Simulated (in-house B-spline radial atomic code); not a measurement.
# Pa: binding energies from hole states

How much more does a second hole in Pa cost because of the first?

The numbers are computed with in-house B-spline radial atomic code version 1 (Dirac-Coulomb relativistic LDA (MacDonald-Vosko exchange, VWN5), spherical fractional occupations, Fermi nucleus, basis-set limit), except any that are marked as measured or tabulated.

## (1) Starting point

```
element       : protactinium (Z = 91)
charge        : 0
electrons     : 91
configuration : [Rn] 5f2 6d1 7s2
Hamiltonian   : Dirac-Coulomb
nucleus       : Fermi, rms radius 5.700 fm
```

The outer shells:

[Rn] 5f2 6d1 7s2
```
[Rn] core
5f [↑ ][↑ ][  ][  ][  ][  ][  ]
6d [↑ ][  ][  ][  ][  ]
7s [↑↓]
```

The boxes only draw the filling; these runs are spin-restricted and spherical.

The run's settings:

```ini
Z = 91
electrons = 91.0
configuration = [Rn] 5f2 6d1 7s2
hamiltonian = dirac
method = lda_x_rel,vwn
spin_polarised = False
nucleus = fermi
rms_radius = 5.699522479557397
mass_number = 231
atomic_mass = 231.0358825
speed_of_light = 137.035999084
```

The reference is known from an earlier run: -27207.960418 hartree in all. Up to eight levels, counted from the top:

```csv
orbital,occupation,energy (eV),<r> (bohr)
6s1/2,2,-45.346,1.515
6p1/2,2,-28.581,1.699
6p3/2,4,-20.433,1.940
7s1/2,2,-4.296,4.122
5f5/2,0.857143,-2.948,1.580
6d3/2,0.4,-2.820,3.200
6d5/2,0.6,-2.353,3.409
5f7/2,1.14286,-2.243,1.646
```

Single holes known from earlier runs (ΔSCF): 3s 5278.75 eV, 3p3/2 4121.20 eV, 4s 1341.76 eV, 5p1/2 241.90 eV, 5p3/2 191.14 eV, 5d5/2 96.831 eV, 6s 50.294 eV.

## (2) The 3s and 4s holes

The settings differ from step 1 so:

```diff
@@ -1,4 +1,4 @@
 Z = 91
-electrons = 91.0
-configuration = [Rn] 5f2 6d1 7s2
+electrons = 89.0
+configuration = 1s2 2s2 2p6 3s1 3p6 3d10 4s1 4p6 4d10 4f14 5s2 5p6 5d10 5f2 6s2 6p6 6d1 7s2
 hamiltonian = dirac
```

Results of the run (chosen fields of its result record, rounded):

```text
{
  "status": "converged",
  "scf [iteration, energy, orbital gradient]": [
    [1, -26950.0562567, 2.02],
    [2, -26956.6469818, 0.459],
    [3, -26962.6946848, 0.0846],
    [4, -26962.9280181, 0.0376],
    [5, -26962.9466402, 0.0107],
    [6, -26962.9506043, 0.00267],
    [7, -26962.9508175, 0.00117],
    [8, -26962.9508471, 0.000108],
    [9, -26962.9508475, 4.29e-06],
    [10, -26962.9508475, 2.41e-07]
  ],
  "energy [hartree]": {"total": -26962.9508475, "kinetic": 32559.1064221, "nuclear": -69038.0832873, "coulomb": 9898.67926213, "xc": -382.653244471},
  "qed [hartree]": {"self_energy": 31.43775, "uehling": -7.697879, "wichmann_kroll": 0.4054074},
  "recoil [hartree]": 0.03635112,
  "orbitals [hartree, bohr; first row names the columns]": [
    ["name", "occ", "eps", "<r>"],
    ["1s1/2", 2.0, -4114.8291, 0.013951],
    ["2s1/2", 2.0, -771.02578, 0.05774],
    ["2p1/2", 2.0, -744.69057, 0.0468],
    ["2p3/2", 4.0, -613.29861, 0.056819],
    ["3s1/2", 1.0, -197.34949, 0.14979],
    ["3p1/2", 2.0, -185.21768, 0.14063],
    ["3p3/2", 4.0, -154.78551, 0.15853],
    ["3d3/2", 4.0, -135.25488, 0.13658],
    ["3d5/2", 6.0, -128.97988, 0.14189],
    ["4s1/2", 1.0, -51.771778, 0.32388],
    ["4p1/2", 2.0, -46.246424, 0.32163],
    ["4p3/2", 4.0, -38.184988, 0.35684],
    ["4d3/2", 4.0, -29.257109, 0.35205],
    ["4d5/2", 6.0, -27.738061, 0.36258],
    ["4f5/2", 6.0, -15.983622, 0.34768],
    ["4f7/2", 8.0, -15.572479, 0.3528],
    ["5s1/2", 2.0, -12.436847, 0.66819],
    ["5p1/2", 2.0, -10.242128, 0.69268],
    ["5p3/2", 4.0, -8.2607494, 0.76738],
    ["5d3/2", 4.0, -4.9795882, 0.84901],
    ["5d5/2", 6.0, -4.6716454, 0.87477],
    ["5f5/2", 0.85714, -1.1427734, 1.2148],
    ["5f7/2", 1.1429, -1.0996714, 1.2379],
    ["6s1/2", 2.0, -2.6004994, 1.4311],
    ["6p1/2", 2.0, -1.9227244, 1.5725],
    ["6p3/2", 4.0, -1.5531764, 1.7671],
    ["6d3/2", 0.4, -0.73731938, 2.3602],
    ["6d5/2", 0.6, -0.70160625, 2.4447],
    ["7s1/2", 2.0, -0.66537373, 3.2474]
  ],
  "sum_r [bohr^k]": {"-1": 758.7877, "1": 52.68706, "2": 75.7126},
  "energy_minus_base [hartree]": 245.00957
}
```

Wall time 1.8 s (1 thread, shared host).

energy_minus_base is the energy less that of the reference run.

## (3) The 3s and 3p3/2 holes

In configurations, a minus sign after the shell means j = l − 1/2 and a plus sign j = l + 1/2; the count of electrons follows.

The settings differ from step 2 so:

```diff
@@ -2,3 +2,3 @@
 electrons = 89.0
-configuration = 1s2 2s2 2p6 3s1 3p6 3d10 4s1 4p6 4d10 4f14 5s2 5p6 5d10 5f2 6s2 6p6 6d1 7s2
+configuration = 1s2 2s2 2p6 3s1 3p-2 3p+3 3d10 4s2 4p6 4d10 4f14 5s2 5p6 5d10 5f2 6s2 6p6 6d1 7s2
 hamiltonian = dirac
```

Main fields:

```text
{
  "status": "converged",
  "scf [iteration, energy, orbital gradient]": [
    [1, -26845.6243747, 1.96],
    [2, -26851.9549172, 0.523],
    [3, -26859.1552662, 0.0835],
    [4, -26859.3797011, 0.0336],
    [5, -26859.3978032, 0.0103],
    [6, -26859.4013059, 0.00269],
    [7, -26859.4015275, 0.0009],
    [8, -26859.4015549, 0.000124],
    [9, -26859.4015554, 3.01e-06],
    [10, -26859.4015554, 2.07e-07]
  ],
  "energy [hartree]": {"total": -26859.4015554, "kinetic": 32475.2434289, "nuclear": -68795.4526086, "coulomb": 9841.45724915, "xc": -380.649624818},
  "qed [hartree]": {"self_energy": 31.5093, "uehling": -7.731627, "wichmann_kroll": 0.4070498},
  "recoil [hartree]": 0.03645402,
  "orbitals [hartree, bohr; first row names the columns]": [
    ["name", "occ", "eps", "<r>"],
    ["1s1/2", 2.0, -4117.8336, 0.013951],
    ["2s1/2", 2.0, -773.38207, 0.057719],
    ["2p1/2", 2.0, -747.24586, 0.046776],
    ["2p3/2", 4.0, -615.70049, 0.056787],
    ["3s1/2", 1.0, -198.75912, 0.14946],
    ["3p1/2", 2.0, -186.73253, 0.14028],
    ["3p3/2", 3.0, -156.11515, 0.15806],
    ["3d3/2", 4.0, -136.78521, 0.1361],
    ["3d5/2", 6.0, -130.45718, 0.14138],
    ["4s1/2", 2.0, -52.030158, 0.32271],
    ["4p1/2", 2.0, -46.524426, 0.32025],
    ["4p3/2", 4.0, -38.383365, 0.35541],
    ["4d3/2", 4.0, -29.474544, 0.35007],
    ["4d5/2", 6.0, -27.933722, 0.3606],
    ["4f5/2", 6.0, -16.213632, 0.34409],
    ["4f7/2", 8.0, -15.787162, 0.34925],
    ["5s1/2", 2.0, -12.459897, 0.66686],
    ["5p1/2", 2.0, -10.26737, 0.69102],
    ["5p3/2", 4.0, -8.2789029, 0.76568],
    ["5d3/2", 4.0, -4.9966226, 0.84641],
    ["5d5/2", 6.0, -4.6867075, 0.87219],
    ["5f5/2", 0.85714, -1.1495373, 1.2084],
    ["5f7/2", 1.1429, -1.1056028, 1.2316],
    ["6s1/2", 2.0, -2.6023592, 1.4295],
    ["6p1/2", 2.0, -1.9250154, 1.5703],
    ["6p3/2", 4.0, -1.5548575, 1.7648],
    ["6d3/2", 0.4, -0.73848389, 2.3559],
    ["6d5/2", 0.6, -0.70261829, 2.4404],
    ["7s1/2", 2.0, -0.66568019, 3.2454]
  ],
  "sum_r [bohr^k]": {"-1": 756.122, "1": 52.68769, "2": 75.5146},
  "energy_minus_base [hartree]": 348.558862
}
```

Wall time 1.8 s (1 thread, shared host).

## (4) The 5p1/2 and 6s holes

The run's settings:

```ini
Z = 91
electrons = 89.0
configuration = 1s2 2s2 2p6 3s2 3p6 3d10 4s2 4p6 4d10 4f14 5s2 5p-1 5p+4 5d10 5f2 6s1 6p6 6d1 7s2
hamiltonian = dirac
method = lda_x_rel,vwn
spin_polarised = False
nucleus = fermi
rms_radius = 5.699522479557397
mass_number = 231
atomic_mass = 231.0358825
speed_of_light = 137.035999084
```

Main fields:

```text
{
  "status": "converged",
  "scf [iteration, energy, orbital gradient]": [
    [1, -27186.7874849, 2.08],
    [2, -27193.9227208, 0.378],
    [3, -27196.5242511, 0.0902],
    [4, -27196.7456251, 0.0322],
    [5, -27196.7629779, 0.0114],
    [6, -27196.7674881, 0.00288],
    [7, -27196.767683, 0.000864],
    [8, -27196.7677073, 0.000106],
    [9, -27196.7677077, 5.91e-06],
    [10, -27196.7677077, 2.8e-07]
  ],
  "energy [hartree]": {"total": -27196.7677077, "kinetic": 32909.6920909, "nuclear": -69798.1617991, "coulomb": 10079.7336336, "xc": -388.031633038},
  "qed [hartree]": {"self_energy": 31.99615, "uehling": -7.835448, "wichmann_kroll": 0.4122392},
  "recoil [hartree]": 0.03701654,
  "orbitals [hartree, bohr; first row names the columns]": [
    ["name", "occ", "eps", "<r>"],
    ["1s1/2", 2.0, -4108.2639, 0.013953],
    ["2s1/2", 2.0, -765.97126, 0.057775],
    ["2p1/2", 2.0, -739.42946, 0.046835],
    ["2p3/2", 4.0, -608.27368, 0.056864],
    ["3s1/2", 2.0, -193.71048, 0.15024],
    ["3p1/2", 2.0, -181.44559, 0.14112],
    ["3p3/2", 4.0, -151.27557, 0.15919],
    ["3d3/2", 4.0, -131.46271, 0.13725],
    ["3d5/2", 6.0, -125.26217, 0.14261],
    ["4s1/2", 2.0, -49.894537, 0.3269],
    ["4p1/2", 2.0, -44.346281, 0.32516],
    ["4p3/2", 4.0, -36.506032, 0.36132],
    ["4d3/2", 4.0, -27.545913, 0.3582],
    ["4d5/2", 6.0, -26.089299, 0.36912],
    ["4f5/2", 6.0, -14.265276, 0.35918],
    ["4f7/2", 8.0, -13.887547, 0.36459],
    ["5s1/2", 2.0, -11.874755, 0.68115],
    ["5p1/2", 1.0, -9.7161366, 0.70836],
    ["5p3/2", 4.0, -7.8446334, 0.78544],
    ["5d3/2", 4.0, -4.6442983, 0.87737],
    ["5d5/2", 6.0, -4.3602736, 0.90419],
    ["5f5/2", 0.85714, -1.005146, 1.3105],
    ["5f7/2", 1.1429, -0.96940255, 1.3356],
    ["6s1/2", 1.0, -2.5232114, 1.4615],
    ["6p1/2", 2.0, -1.8632991, 1.6101],
    ["6p3/2", 4.0, -1.5119855, 1.8074],
    ["6d3/2", 0.4, -0.72071045, 2.4232],
    ["6d5/2", 0.6, -0.68679691, 2.5077],
    ["7s1/2", 2.0, -0.65784663, 3.2882]
  ],
  "sum_r [bohr^k]": {"-1": 767.1427, "1": 52.31588, "2": 76.57184},
  "energy_minus_base [hartree]": 11.1927099
}
```

Run time: 1.8 s. Hardware: 1 thread, shared host.

## (5) The 5p3/2 and 6s holes

The run's settings:

```ini
Z = 91
electrons = 89.0
configuration = 1s2 2s2 2p6 3s2 3p6 3d10 4s2 4p6 4d10 4f14 5s2 5p-2 5p+3 5d10 5f2 6s1 6p6 6d1 7s2
hamiltonian = dirac
method = lda_x_rel,vwn
spin_polarised = False
nucleus = fermi
rms_radius = 5.699522479557397
mass_number = 231
atomic_mass = 231.0358825
speed_of_light = 137.035999084
```

Main fields:

```text
{
  "status": "converged",
  "scf [iteration, energy, orbital gradient]": [
    [1, -27188.7292162, 2.07],
    [2, -27195.8714843, 0.373],
    [3, -27198.3933031, 0.09],
    [4, -27198.6135478, 0.0318],
    [5, -27198.6307857, 0.0109],
    [6, -27198.635286, 0.00253],
    [7, -27198.6354834, 0.000891],
    [8, -27198.6355075, 0.000112],
    [9, -27198.6355079, 6.11e-06],
    [10, -27198.6355079, 2.95e-07]
  ],
  "energy [hartree]": {"total": -27198.6355079, "kinetic": 32916.8232509, "nuclear": -69811.9563775, "coulomb": 10084.6184979, "xc": -388.120879195},
  "qed [hartree]": {"self_energy": 31.99614, "uehling": -7.83658, "wichmann_kroll": 0.4123087},
  "recoil [hartree]": 0.03698249,
  "orbitals [hartree, bohr; first row names the columns]": [
    ["name", "occ", "eps", "<r>"],
    ["1s1/2", 2.0, -4108.139, 0.013953],
    ["2s1/2", 2.0, -765.88487, 0.057775],
    ["2p1/2", 2.0, -739.34, 0.046836],
    ["2p3/2", 4.0, -608.18858, 0.056864],
    ["3s1/2", 2.0, -193.63452, 0.15025],
    ["3p1/2", 2.0, -181.36872, 0.14112],
    ["3p3/2", 4.0, -151.20024, 0.15919],
    ["3d3/2", 4.0, -131.38689, 0.13725],
    ["3d5/2", 6.0, -125.18669, 0.14262],
    ["4s1/2", 2.0, -49.825601, 0.32693],
    ["4p1/2", 2.0, -44.277225, 0.32518],
    ["4p3/2", 4.0, -36.43868, 0.36137],
    ["4d3/2", 4.0, -27.478904, 0.35828],
    ["4d5/2", 6.0, -26.022888, 0.36921],
    ["4f5/2", 6.0, -14.199385, 0.35935],
    ["4f7/2", 8.0, -13.821965, 0.36478],
    ["5s1/2", 2.0, -11.838669, 0.68187],
    ["5p1/2", 2.0, -9.6826789, 0.70927],
    ["5p3/2", 3.0, -7.8185851, 0.78657],
    ["5d3/2", 4.0, -4.624463, 0.87921],
    ["5d5/2", 6.0, -4.3421822, 0.9061],
    ["5f5/2", 0.85714, -0.99907496, 1.3163],
    ["5f7/2", 1.1429, -0.96379682, 1.3414],
    ["6s1/2", 1.0, -2.5205542, 1.463],
    ["6p1/2", 2.0, -1.8614676, 1.6118],
    ["6p3/2", 4.0, -1.5107549, 1.8091],
    ["6d3/2", 0.4, -0.72015743, 2.4257],
    ["6d5/2", 0.6, -0.68627423, 2.5102],
    ["7s1/2", 2.0, -0.65752832, 3.29]
  ],
  "sum_r [bohr^k]": {"-1": 767.2943, "1": 52.29725, "2": 76.61627},
  "energy_minus_base [hartree]": 9.32490967
}
```

Run time: 1.8 s. Hardware: 1 thread, shared host.

## (6) The 3s and 5d5/2 holes

The run's settings:

```ini
Z = 91
electrons = 89.0
configuration = 1s2 2s2 2p6 3s1 3p6 3d10 4s2 4p6 4d10 4f14 5s2 5p6 5d-4 5d+5 5f2 6s2 6p6 6d1 7s2
hamiltonian = dirac
method = lda_x_rel,vwn
spin_polarised = False
nucleus = fermi
rms_radius = 5.699522479557397
mass_number = 231
atomic_mass = 231.0358825
speed_of_light = 137.035999084
```

Main fields:

```text
{
  "status": "converged",
  "scf [iteration, energy, orbital gradient]": [
    [1, -26998.2736984, 1.99],
    [2, -27004.9796859, 0.368],
    [3, -27009.4664336, 0.0835],
    [4, -27009.6955305, 0.0353],
    [5, -27009.7138415, 0.0125],
    [6, -27009.7180641, 0.00266],
    [7, -27009.7182753, 0.00089],
    [8, -27009.7183037, 0.000111],
    [9, -27009.7183042, 4.12e-06],
    [10, -27009.7183042, 2.38e-07]
  ],
  "energy [hartree]": {"total": -27009.7183042, "kinetic": 32633.1981968, "nuclear": -69213.0652466, "coulomb": 9954.38149512, "xc": -384.232749446},
  "qed [hartree]": {"self_energy": 31.55957, "uehling": -7.728201, "wichmann_kroll": 0.406914},
  "recoil [hartree]": 0.03648338,
  "orbitals [hartree, bohr; first row names the columns]": [
    ["name", "occ", "eps", "<r>"],
    ["1s1/2", 2.0, -4113.3024, 0.013952],
    ["2s1/2", 2.0, -769.82437, 0.057746],
    ["2p1/2", 2.0, -743.44966, 0.046807],
    ["2p3/2", 4.0, -612.10432, 0.056827],
    ["3s1/2", 1.0, -196.32585, 0.14983],
    ["3p1/2", 2.0, -184.1806, 0.14068],
    ["3p3/2", 4.0, -153.77383, 0.1586],
    ["3d3/2", 4.0, -134.2242, 0.13664],
    ["3d5/2", 6.0, -127.95677, 0.14196],
    ["4s1/2", 2.0, -51.001234, 0.32476],
    ["4p1/2", 2.0, -45.472636, 0.32265],
    ["4p3/2", 4.0, -37.480906, 0.35832],
    ["4d3/2", 4.0, -28.546302, 0.35404],
    ["4d5/2", 6.0, -27.047682, 0.36477],
    ["4f5/2", 6.0, -15.266427, 0.35136],
    ["4f7/2", 8.0, -14.864155, 0.35665],
    ["5s1/2", 2.0, -12.21591, 0.67387],
    ["5p1/2", 2.0, -10.039551, 0.69944],
    ["5p3/2", 4.0, -8.1092763, 0.77501],
    ["5d3/2", 4.0, -4.8647274, 0.86038],
    ["5d5/2", 5.0, -4.5670396, 0.88643],
    ["5f5/2", 0.85714, -1.1049194, 1.2452],
    ["5f7/2", 1.1429, -1.0643308, 1.2686],
    ["6s1/2", 2.0, -2.5823289, 1.4404],
    ["6p1/2", 2.0, -1.9092354, 1.5834],
    ["6p3/2", 4.0, -1.5438634, 1.7784],
    ["6d3/2", 0.4, -0.73328319, 2.3772],
    ["6d5/2", 0.6, -0.697899, 2.4618],
    ["7s1/2", 2.0, -0.66316805, 3.2594]
  ],
  "sum_r [bohr^k]": {"-1": 760.7111, "1": 52.5679, "2": 76.09068},
  "energy_minus_base [hartree]": 198.242113
}
```

It took 1.8 s on 1 thread, shared host.

## (7) What the holes cost

| two holes | ΔSCF (eV) | less the two single holes (eV) |
| --- | --- | --- |
| 3s and 4s | 6667.05 | 46.54 |
| 3s and 3p3/2 | 9484.77 | 84.83 |
| 5p1/2 and 6s | 304.57 | 12.38 |
| 5p3/2 and 6s | 253.74 | 12.31 |
| 3s and 5d5/2 | 5394.44 | 18.86 |

**Reading.** Two holes cost more than the sum of each, because the second electron leaves a more charged ion. The excess runs from 12.3 eV (5p3/2 and 6s) to 84.8 eV (3s and 3p3/2); it tends to be largest where both holes are compact. Values are for the free atom, measured from the vacuum level.
